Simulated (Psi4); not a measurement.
# H2 (hydrogen) at BLYP/aug-cc-pVTZ

Aim: the vertical electron affinity of H2 (hydrogen) at BLYP/aug-cc-pVTZ, from 2 runs. 

The calculation is run with Psi4 1.11.

9 further runs of the same task are left out: 7 that didn't finish, 2 set aside as unsound or not needed.

## (1) Starting point

H2 has 2 atoms, charge 0, and is taken as a singlet. SMILES: `[H][H]`. The coordinates come from a PBE0-D4/def2-TZVP relaxation.

Bond lengths: H1–H2 0.746 Å.

## (2) Energy and forces at BLYP/aug-cc-pVTZ

Contents of calc.dat:

```
memory 1600 MB

molecule geom {
  0 1
  H      0.319300    -0.099200     0.165500
  H     -0.319300     0.099200    -0.165500
  symmetry c1
  no_reorient
  no_com
}

set basis aug-cc-pVTZ
set puream true
set e_convergence 1e-09
set d_convergence 1e-08
set scf_type pk
set dft_radial_points 99
set dft_spherical_points 590

energy_value, wavefunction = gradient("blyp", return_wfn=True)
```

Started as:

```sh
$ psi4 -i calc.dat -o calc.out -n 1
```

calc.out:

```text
[...]
  Running in c1 symmetry.
[...]
  Nuclear repulsion =    0.709214241018519
[...]
  Multiplicity = 1
[...]
  Nalpha       = 1
  Nbeta        = 1
[...]
    Number of basis functions: 46
[...]
   @RKS iter   1:    -1.15315095783207   -2.18717e-01   3.12215e-03 DIIS/ADIIS
[...]
   @RKS iter   5:    -1.16960790268301   -5.41422e-10   9.94528e-09 DIIS
[...]
    Orbital Energies [Eh]
    ---------------------
    Doubly Occupied:
       1A     -0.380786
    Virtual:
       2A      0.004011     3A      0.012418     4A      0.092455
       5A      0.099171     6A      0.099171     7A      0.206407
       8A      0.223579     9A      0.223579    10A      0.299440
      11A      0.318912    12A      0.582222    13A      0.626987
      14A      0.626987    15A      0.722904    16A      0.722904
      17A      0.742736    18A      0.742736    19A      0.746654
      20A      0.893134    21A      0.901744    22A      0.901744
      23A      0.914470    24A      0.914470    25A      1.292233
[...]
  @RKS Final Energy:    -1.16960790268301
   => Energetics <=
    Nuclear Repulsion Energy =              0.7092142410185192
    One-Electron Energy =                  -2.4955247680756090
    Two-Electron Energy =                   1.3095140408735029
    DFT Exchange-Correlation Energy =      -0.6928114164994217
    Empirical Dispersion Energy =           0.0000000000000000
    VV10 Nonlocal Energy =                  0.0000000000000000
    Total Energy =                         -1.1696079026830086
[...]
 Multipole Moments:
 ------------------------------------------------------------------------------------
     Multipole            Electronic (a.u.)      Nuclear  (a.u.)        Total (a.u.)
 ------------------------------------------------------------------------------------
 L = 1.  Multiply by 2.5417464519 to convert [e a0] to [Debye]
 Dipole X            :         -0.0000000            0.0000000           -0.0000000
 Dipole Y            :         -0.0000000            0.0000000           -0.0000000
 Dipole Z            :         -0.0000000            0.0000000           -0.0000000
 Magnitude           :                                                    0.0000000
[...]
  -Total Gradient:
     Atom            X                  Y                   Z
    ------   -----------------  -----------------  -----------------
       1       -0.000352617848     0.000109551176    -0.000182769351
       2        0.000352617848    -0.000109551176     0.000182769351
[...]
```

Run time: 1.6 s. Hardware: 1 thread of AMD EPYC 9R45 (Zen 5), shared host; peak memory 0.36 GiB.

## (3) The doublet anion, same level

Contents of h2.xyz:

```xyz
2
H2
H      0.319300    -0.099200     0.165500
H     -0.319300     0.099200    -0.165500
```

Contents of h2_ase.py:

```python
import numpy as np
from ase.calculators.psi4 import Psi4
from ase.io import read

a = read('h2.xyz')
calc = Psi4(atoms=a, method='blyp', basis='aug-cc-pVTZ', memory='1600MB', num_threads=1, charge=-1, multiplicity=2, label='calc', reference='uks')
calc.psi4.set_options({'puream': True, 'e_convergence': 1e-09, 'd_convergence': 1e-08, 'scf_type': 'pk', 'dft_radial_points': 99, 'dft_spherical_points': 590, 'maxiter': 100})
a.calc = calc

forces = a.get_forces()
print(f'energy: {a.get_potential_energy():.6f} eV')
print('forces / eV A^-1')
print(np.round(forces, 5))
```

Started as:

```sh
$ python h2_ase.py
```

calc.dat:

```text
[...]
  Running in c1 symmetry.
[...]
  Nuclear repulsion =    0.709214241018519
[...]
  Multiplicity = 2
[...]
  Nalpha       = 2
  Nbeta        = 1
[...]
    Number of basis functions: 46
[...]
   @UKS iter   1:    -1.00431755361445   -6.98833e-02   5.72897e-03 DIIS/ADIIS
[...]
   @UKS iter   8:    -1.12924947700413   -8.29532e-11   7.83057e-09 DIIS
[...]
   @S^2 Observed:                7.500494486E-01
[...]
    Orbital Energies [Eh]
    ---------------------
    Alpha Occupied:
       1A     -0.221501     2A      0.089987
    Alpha Virtual:
       3A      0.108420     4A      0.209144     5A      0.252719
       6A      0.252719     7A      0.332678     8A      0.348393
       9A      0.348393    10A      0.432123    11A      0.439745
      12A      0.731839    13A      0.783840    14A      0.783843
      15A      0.879023    16A      0.879023    17A      0.879449
      18A      0.879449    19A      0.887269    20A      1.027324
      21A      1.057532    22A      1.057533    23A      1.067594
      24A      1.067594    25A      1.443050    26A      1.859478
[...]
  @UKS Final Energy:    -1.12924947700413
   => Energetics <=
    Nuclear Repulsion Energy =              0.7092142410185192
    One-Electron Energy =                  -2.7647906118733130
    Two-Electron Energy =                   1.7022753438842102
    DFT Exchange-Correlation Energy =      -0.7759484500335417
    Empirical Dispersion Energy =           0.0000000000000000
    VV10 Nonlocal Energy =                  0.0000000000000000
    Total Energy =                         -1.1292494770041253
[...]
 Multipole Moments:
 ------------------------------------------------------------------------------------
     Multipole            Electronic (a.u.)      Nuclear  (a.u.)        Total (a.u.)
 ------------------------------------------------------------------------------------
 L = 1.  Multiply by 2.5417464519 to convert [e a0] to [Debye]
 Dipole X            :          0.0000000            0.0000000            0.0000000
 Dipole Y            :         -0.0000000            0.0000000           -0.0000000
 Dipole Z            :          0.0000000            0.0000000            0.0000000
 Magnitude           :                                                    0.0000000
[...]
  -Total Gradient:
     Atom            X                  Y                   Z
    ------   -----------------  -----------------  -----------------
       1       -0.007846614895     0.002437783268    -0.004067067852
       2        0.007846614895    -0.002437783268     0.004067067852
[...]
```

The script printed:

```text
energy: -30.728443 eV
forces / eV A^-1
[[ 0.40349 -0.12536  0.20914]
 [-0.40349  0.12536 -0.20914]]
```

Run time: 2.6 s. Hardware: 1 thread of AMD EPYC 9R45 (Zen 5), shared host; peak memory 0.37 GiB.

## (4) Results

At BLYP/aug-cc-pVTZ:

| quantity | value |
| --- | --- |
| singlet H2: total energy | -1.16961 Eh |
| singlet H2: dipole moment | 0.00 D |
| singlet H2: HOMO energy | -10.36 eV |
| singlet H2: LUMO energy | 0.11 eV |
| singlet H2: HOMO–LUMO gap | 10.47 eV |
| singlet H2: largest force on an atom | 0.021 eV/Å |
| doublet anion: total energy | -1.12925 Eh |
| doublet anion: HOMO energy (highest over α and β) | 2.45 eV |
| doublet anion: LUMO energy (lowest over α and β) | 2.95 eV |
| doublet anion: ⟨S²⟩ | 0.750 |
| doublet anion: largest force on an atom | 0.471 eV/Å |
| vertical electron affinity (to the doublet anion) | -1.098 eV |

The anion lies 1.10 eV (25 kcal/mol) above the neutral: the electron isn't bound at this level, and such a value depends on the basis. 
